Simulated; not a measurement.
# AgO2: one candidate structure, part 2 of 3

Aim: relax AgO2 from this start, fluorite type (Fm-3m, No. 225), and see where it ends.

DFT PBE, scalar-relativistic, plane waves, PAW. Earlier steps stand in the parts before.

## 4. Changing settings: ecutwfc 250 eV

Contents of input.yaml:

```yaml
crystal:
  lattice:
    - [0.0, 2.6057402832, 2.6057402832]
    - [2.6057402832, 0.0, 2.6057402832]
    - [2.6057402832, 2.6057402832, 0.0]
  atoms:
    - { symbol: Ag, position: [0.0, 0.0, 0.0], spin: 0.27 }
    - { symbol: O, position: [0.25, 0.25, 0.25], spin: 0.43 }
    - { symbol: O, position: [0.75, 0.75, 0.75], spin: 0.43 }
basis:
  ecutwfc: "250 eV"
kpoints:
  mp_grid: { grid: [16, 16, 16] }
hamiltonian:
  xc: pbe
scf:
  occupations: { method: gaussian, width: 0.1 }
output:
  forces: true
  eigenvalues: true
  stress: true
magnetization:
  spin_polarized: true
```

Command:

```console
$ dft run input.yaml --threads 1 --pin off --max-ram 2560MiB --backend cpu --events-out ev --progress --plain --runs-dir out
```

The log of the run:

```text
Warning: basis.ecutwfc = 250 eV is below the records' recommended 420 eV, and the density's cutoff is lower with it unless basis.ecutrho_ratio is high enough to keep the records' density cutoff: compare with a run at a higher cutoff
Warning: RAYON_NUM_THREADS=1 ignored (pool sized by the plan → 1); use --threads N
Engine: dft, x86_64-unknown-linux-gnu
Pseudopotentials: kind: paw
Pseudopotential: Ag, paw, valence charge 19, recommended cutoff 420 eV (normal), Ag.paw
Pseudopotential: O, paw, valence charge 6, recommended cutoff 420 eV (normal), O.paw
Functional definition: PBE
  parameter kappa = 0.804
  parameter beta = 0.06672455060314922
  exchange = pbe_x(kappa = kappa, mu = beta*pi^2/3)
  correlation = pbe_c(beta = beta)
Crystal: 3 atoms, lattice volume = 35.385 Å³
Basis set: ecut = 250 eV, 331 PW (Γ), exchange–correlation on 40×40×40 points (8 copies of the dense FFT grid, shifted against one another)
Bands: 21, of which v1, the nominal top of the filled ones, is band 16 counted from 1 (15 counted from 0)
Symmetry: 48 space group operations
Space group: Fm-3m (ITA 225), of the structure as read, at distance tolerance 3.3e-5 Å
Magnetic group: BNS 225.116 (UNI 1618), of the structure as read, at distance tolerance 3.3e-5 Å
k-points: 145 of 4096
Non-local potential: Ag, projectors of the file, l = 0: 3, l = 1: 2, l = 2: 2, l = 3: 1
Non-local potential: O, projectors of the file, l = 0: 2, l = 1: 2, l = 2: 1
PAW form: soft (Blöchl's): semilocal exchange-correlation on the pseudo side does not see the compensation charge
PAW one-centre angular grid: Ag, 590 points (default); XC on 64 Gauss nodes
PAW one-centre angular grid: O, 110 points (default); XC on 64 Gauss nodes
Initial density: superposition of atomic densities (chi_scale 0.1, normalization cell, long waves kept (reshape's long-wave potential 0.00 eV rms))
Starting moments: Σ|m| = 1.13 μB on 3 of 3 sites
Initial wavefunctions: pseudopotential atomic-orbital guess
Functional: x = pbe(κ = 0.804, μ = 0.2195149727645171), c = pbe(β = 0.06672455060314922)
SCF iter   1: F=—  HF=-8714.234478 eV  |F-HF|=—  |Δ(HF+E_count)|=         —  Δρ=6.79e-2 (↑4.40e-2 ↓6.79e-2)  dr2=2.69e0  dr2_m=1.02e-1  M=1.447 μB ∫|m|=1.456 μB  β_m=1.00  ethr=3.10e-3  ⟨swp⟩=4.0  Hψ=22780  notcnv=0
preconditioner: auto → Kerker (q_TF=auto, 2.669 Å⁻¹)  [metal: Δε(μ)=0.009 eV  Ē_g=14.476 eV  σ=0.100 eV  W_gap=0.05  n_scr=14 (ndim 8)  ℏωp=29.9 eV  f_vac=0.051  D(μ)=4.12/eV (n_scr^D=58)]
spin=Collinear: Kerker preconditioning applied to the charge; magnetization (m = ρ↑ − ρ↓) channel mixes plain (no charge-response kernel on spin).
SCF iter   2: F=—  HF=-8713.745397 eV  |F-HF|=—  |Δ(HF+E_count)|=   4.89e-1  Δρ=2.90e-2 (↑2.26e-2 ↓2.90e-2)  dr2=3.01e-1  dr2_m=1.20e-2  M=1.539 μB ∫|m|=1.569 μB  β_m=1.00  ethr=3.10e-3  ⟨swp⟩=2.1  Hψ=10624  notcnv=0  defer=118
SCF iter   3: F=—  HF=-8713.730788 eV  |F-HF|=—  |Δ(HF+E_count)|=   1.46e-2  Δρ=1.44e-2 (↑1.22e-2 ↓1.44e-2)  dr2=8.51e-2  dr2_m=1.68e-3  M=1.556 μB ∫|m|=1.596 μB  β_m=1.00  ethr=9.73e-4  ⟨swp⟩=2.3  Hψ=9904  notcnv=0  defer=117
SCF iter   4: F=—  HF=-8713.766131 eV  |F-HF|=—  |Δ(HF+E_count)|=   3.53e-2  Δρ=8.32e-3 (↑6.14e-3 ↓8.32e-3)  dr2=5.19e-2  dr2_m=5.03e-3  M=1.650 μB ∫|m|=1.689 μB  β_m=1.00  ethr=2.75e-4  ⟨swp⟩=2.3  Hψ=12810  notcnv=0  defer=239
SCF iter   5: F=—  HF=-8713.767752 eV  |F-HF|=—  |Δ(HF+E_count)|=   1.62e-3  Δρ=3.95e-3 (↑3.95e-3 ↓3.60e-3)  dr2=1.73e-2  dr2_m=1.06e-3  M=1.685 μB ∫|m|=1.729 μB  β_m=1.00  ethr=1.67e-4  ⟨swp⟩=2.2  Hψ=8763  notcnv=0  defer=239
SCF iter   6: F=—  HF=-8713.771869 eV  |F-HF|=—  |Δ(HF+E_count)|=   4.12e-3  Δρ=2.43e-3 (↑1.72e-3 ↓2.43e-3)  dr2=1.34e-3  dr2_m=1.09e-3  M=1.726 μB ∫|m|=1.772 μB  β_m=1.00  ethr=5.57e-5  ⟨swp⟩=1.8  Hψ=8203  notcnv=0  defer=239
SCF iter   7: F=—  HF=-8713.776107 eV  |F-HF|=—  |Δ(HF+E_count)|=   4.24e-3  Δρ=1.80e-3 (↑1.59e-3 ↓1.80e-3)  dr2=9.76e-4  dr2_m=7.01e-4  M=1.763 μB ∫|m|=1.811 μB  β_m=1.00  ethr=4.32e-6  ⟨swp⟩=1.5  Hψ=7457  notcnv=0  defer=239
SCF iter   8: F=—  HF=-8713.779622 eV  |F-HF|=—  |Δ(HF+E_count)|=   3.52e-3  Δρ=1.35e-3 (↑1.14e-3 ↓1.35e-3)  dr2=9.36e-4  dr2_m=2.53e-4  M=1.784 μB ∫|m|=1.834 μB  β_m=0.30  ethr=3.15e-6  ⟨swp⟩=2.0  Hψ=8612  notcnv=0  defer=239
Mixer restart at iter 8: flushing history
spin-set hold released at iteration 8 (site moments contracting): the magnetisation degrees of freedom join the quasi-Newton model from the next iteration; the mixer history was flushed
SCF iter   9: F=—  HF=-8713.781770 eV  |F-HF|=—  |Δ(HF+E_count)|=   2.15e-3  Δρ=1.24e-3 (↑1.07e-3 ↓1.24e-3)  dr2=5.96e-5  dr2_m=4.05e-4  M=1.797 μB ∫|m|=1.847 μB  β_m=0.65  ethr=3.02e-6  ⟨swp⟩=1.0  Hψ=6201  notcnv=0  defer=239
SCF iter  10: F=—  HF=-8713.784504 eV  |F-HF|=—  |Δ(HF+E_count)|=   2.73e-3  Δρ=1.22e-3 (↑1.22e-3 ↓9.31e-4)  dr2=3.73e-4  dr2_m=2.88e-4  M=1.823 μB ∫|m|=1.877 μB  β_m=0.77  ethr=1.92e-7  ⟨swp⟩=2.0  Hψ=10679  notcnv=0  defer=239
SCF iter  11: F=—  HF=-8713.784747 eV  |F-HF|=—  |Δ(HF+E_count)|=   2.42e-4  Δρ=5.37e-4 (↑2.38e-4 ↓5.37e-4)  dr2=1.05e-4  dr2_m=3.46e-5  M=1.839 μB ∫|m|=1.896 μB  β_m=0.85  ethr=1.92e-7  ⟨swp⟩=2.0  Hψ=10309  notcnv=0  defer=239
SCF iter  12: F=—  HF=-8713.784756 eV  |F-HF|=—  |Δ(HF+E_count)|=   9.22e-6  Δρ=1.47e-4 (↑1.25e-4 ↓1.47e-4)  dr2=5.74e-6  dr2_m=5.02e-6  M=1.840 μB ∫|m|=1.897 μB  β_m=0.90  ethr=1.92e-7  ⟨swp⟩=1.5  Hψ=7835  notcnv=0  defer=239
SCF iter  13: F=—  HF=-8713.784844 eV  |F-HF|=—  |Δ(HF+E_count)|=   8.87e-5  Δρ=2.84e-5 (↑2.10e-5 ↓2.84e-5)  dr2=1.17e-7  dr2_m=1.62e-7  M=1.841 μB ∫|m|=1.898 μB  β_m=0.88  ethr=1.85e-8  ⟨swp⟩=2.2  Hψ=9068  notcnv=0  defer=239
iter 14 met the thresholds in force, and the SCF goes on: an eigenvalue changes by 0.55 meV, over its tolerance of 0.50 meV (output.eigenvalues, Limitations)
SCF iter  14: F=-8713.784845 eV  HF=-8713.784845 eV  |F-HF|=2.42e-8  |Δ(HF+E_count)|=   1.38e-7  Δρ=5.07e-6 (↑4.45e-6 ↓5.07e-6)  dr2=3.41e-8  dr2_m=9.79e-10  M=1.841 μB ∫|m|=1.898 μB  β_m=0.94  ethr=3.23e-10  ⟨swp⟩=5.3  Hψ=18028  notcnv=0
SCF iter  15: F=-8713.784845 eV  HF=-8713.784845 eV  |F-HF|=2.07e-9  |Δ(HF+E_count)|=   2.62e-8  Δρ=1.99e-6 (↑1.42e-6 ↓1.99e-6)  dr2=5.53e-9  dr2_m=1.18e-10  M=1.841 μB ∫|m|=1.898 μB  ethr=1.10e-10  ⟨swp⟩=1.9  Hψ=16499  notcnv=0
SCF 1 converged in 15 iterations: F = -8713.784845 eV  dr2 = 5.53e-9
SCF converged after 15 iterations
an eigenvalue changed by more than its tolerance at an iteration that met the thresholds in force, so the SCF went on 1 time: the last check found none over its tolerance
Magnetization: 1.8412 μB (16.4206 up, 14.5794 down)
Absolute magnetization: 1.8984 μB (∫|ρ↑−ρ↓|, with the PAW one-centre terms)
Spin contamination: 0.0084 ħ² per cell (⟨S²⟩ above its minimum at these occupations)
Per-site moments (μB) at R_I (Å): [(0.4013450905655775, 0.9308628783777084), (0.7118884726586392, 0.9308628783777086), (0.7118884726586391, 0.9308628783777084)]
Free energy (F): -8713.784845 eV
Harris-Foulkes:  -8713.784845 eV  (|F-HF|=2.07e-9)
Internal energy: -8713.756861 eV  (E = F + TS)
E sigma→0 (E₀):  -8713.770853 eV
Entropy (-TS):   -0.027983 eV (-9.328 meV/atom)
Fermi energy:    9.502552 eV
--- Per-component energies (eV) ---
  E_band       = -352.352923
  E_kinetic    = 887.309708
  E_local      = -3219.141170  (includes V_loc(G=0)·N_el)
  E_nonlocal   = 155.652697
  E_hartree    = 1359.978616
  E_xc         = -334.428721
  E_vxc        = -425.607934  (∫ρ·V_xc dr)
  E_paw        = -4206.877206  (= ΣΔE_a)
  E_vpaw       = -470.545130  (= ΣTr[D̂ρ^β])
  E_aug_tail   = 0.025584  (compensation charges beyond the density's cutoff)
  E_ewald      = -3356.276369
  E_smearing   = -0.027983  (= −TS)
  E_closure    = 0.000000  (closes the sum)
  Σ components = -8713.784845   (vs F -8713.784845, Δ=0.00e0)
--- Forces (eV/Å), atoms counted from 1 ---
  atom   1  Ag    -0.00000000     0.00000000    -0.00000000
  atom   2  O      0.00000000    -0.00000000    -0.00000000
  atom   3  O      0.00000000    -0.00000000    -0.00000000
  max |Σ_I F_I| component: 4.16e-17 eV/Å
--- Stress (GPa, compression-positive) ---
       -2.431743       0.000000       0.000000
        0.000000      -2.431743      -0.000000
       -0.000000      -0.000000      -2.431743
  P = ⅓ Tr σ = -2.4317 GPa (-24.317 kbar)
--- Band table (eV; the first three rows and the last of 290) ---
  k-point 0 ↑: bands = ["-82.7500", "-46.0537", "-46.0537", "-46.0537", "-9.7367", "-7.4514", "3.1421", "3.1421", "3.1421", "5.8598", "5.8598", "7.8277", "7.8277", "7.8277", "9.5737", "9.5737", "9.5737", "13.8979", "21.6765", "21.6765", "21.6765"]
  k-point 1 ↑: bands = ["-82.7495", "-46.0523", "-46.0523", "-46.0467", "-9.7090", "-7.4783", "3.1675", "3.1675", "3.2230", "5.8460", "5.8460", "7.7802", "7.8384", "7.8384", "9.5197", "9.5597", "9.5597", "14.0463", "21.5152", "21.7661", "21.7661"]
  k-point 2 ↑: bands = ["-82.7484", "-46.0459", "-46.0459", "-46.0373", "-9.6309", "-7.5545", "3.2475", "3.2475", "3.5181", "5.7990", "5.7990", "7.4619", "7.8930", "7.8930", "9.3456", "9.5362", "9.5362", "14.4671", "21.1158", "22.0361", "22.0361"]
  k-point 144 ↓: bands = ["-82.3699", "-45.6528", "-45.6528", "-45.6515", "-7.3084", "-7.3084", "4.3238", "4.6192", "5.6767", "5.7708", "5.7708", "6.6635", "7.6094", "8.8234", "8.8234", "9.8338", "10.9643", "19.3663", "20.9883", "22.7863", "22.7863"]
```

It took 6.1 s on 1 thread of Intel Xeon Platinum 8488C (Sapphire Rapids), shared host; peak memory 0.38 GiB.

```csv
run,ending,energy change,pressure (GPa),gap (eV),abs. moment (μB),force (eV/Å),cycles,time
step 3,converged,0,0.0,0.00,1.86,0.00,-,73 s
variant,converged,+1.70 eV/atom,-2.4,0.00,1.90,0.00,15,6.1 s
```

Changing the cutoff moves the energy by +1.70 eV/atom, and the pressure goes from 0.0 to -2.4 GPa. The lower cutoff gives the higher energy: the smaller basis describes the state less well. The log warns that the cutoff is under what these potentials recommend, so the shift is basis error. These settings are too coarse to quote as the system's properties.

## 5. Reference for the rattle test

Contents of input.yaml:

```yaml
crystal:
  lattice:
    - [-2.6057402832, 0.0, -2.6057402832]
    - [-2.6057402832, -2.6057402832, 0.0]
    - [-5.2114805664, 2.6057402832, 2.6057402832]
  atoms:
    - { symbol: Ag, position: [0.5, 0.5, 0.5], spin: 0.46 }
    - { symbol: Ag, position: [1.0, 1.0, 0.0], spin: 0.46 }
    - { symbol: O, position: [0.625, 0.625, 0.125], spin: 0.75 }
    - { symbol: O, position: [0.125, 0.125, 0.625], spin: 0.75 }
    - { symbol: O, position: [0.875, 0.875, 0.375], spin: 0.75 }
    - { symbol: O, position: [0.375, 0.375, 0.875], spin: 0.75 }
basis:
  ecutwfc: 420
kpoints:
  mp_grid: { grid: [8, 8, 8] }
hamiltonian:
  xc: pbe
scf:
  occupations: { method: gaussian, width: 0.1 }
output:
  forces: true
  stress: true
  eigenvalues: true
  populations: true
magnetization:
  spin_polarized: true
```

Command:

```console
$ dft run input.yaml --threads 1 --pin off --max-ram 2560MiB --backend cpu --events-out ev --progress --plain --runs-dir out
```

The log of the run (excerpt; [...] marks lines left out):

```text
Warning: RAYON_NUM_THREADS=1 ignored (pool sized by the plan → 1); use --threads N
[...]
[... 4 set-up lines as earlier in the session ...]
[...]
Crystal: 6 atoms, lattice volume = 70.771 Å³
[...]
       -0.069567      -0.246842       0.069567
       -0.069567       0.069567      -0.246842
  P = ⅓ Tr σ = -0.2468 GPa (-2.468 kbar)
--- Band table (eV; the first three rows and the last of 130) ---
[...]
--- Löwdin populations: 6 sites ---
  site symbol       q [e]    m [muB]
     0     Ag     17.6954     0.3258
     1     Ag     17.6954     0.3258
     2      O      6.5906     0.7076
     3      O      6.5906     0.7076
     4      O      6.5906     0.7076
     5      O      6.5906     0.7076
  spilling = 0.003982 (of n_electrons = 62.000000)
```

It took 18 s on 1 thread of Intel Xeon Platinum 8488C (Sapphire Rapids), shared host; peak memory 0.53 GiB.

By site:

```csv
atom,moment in the atom's sphere (μB),Löwdin electrons
Ag1,0.40,17.70
Ag2,0.40,17.70
O3,0.66,6.59
O4,0.66,6.59
O5,0.66,6.59
O6,0.66,6.59
```

The Löwdin counts miss 0.25 of the 62 electrons, which the atomic orbitals do not span, so they are no charges.

The cell is 2 times the relaxed one, so that distortions of longer period can show.

(Part 2 of 3 ends here.)
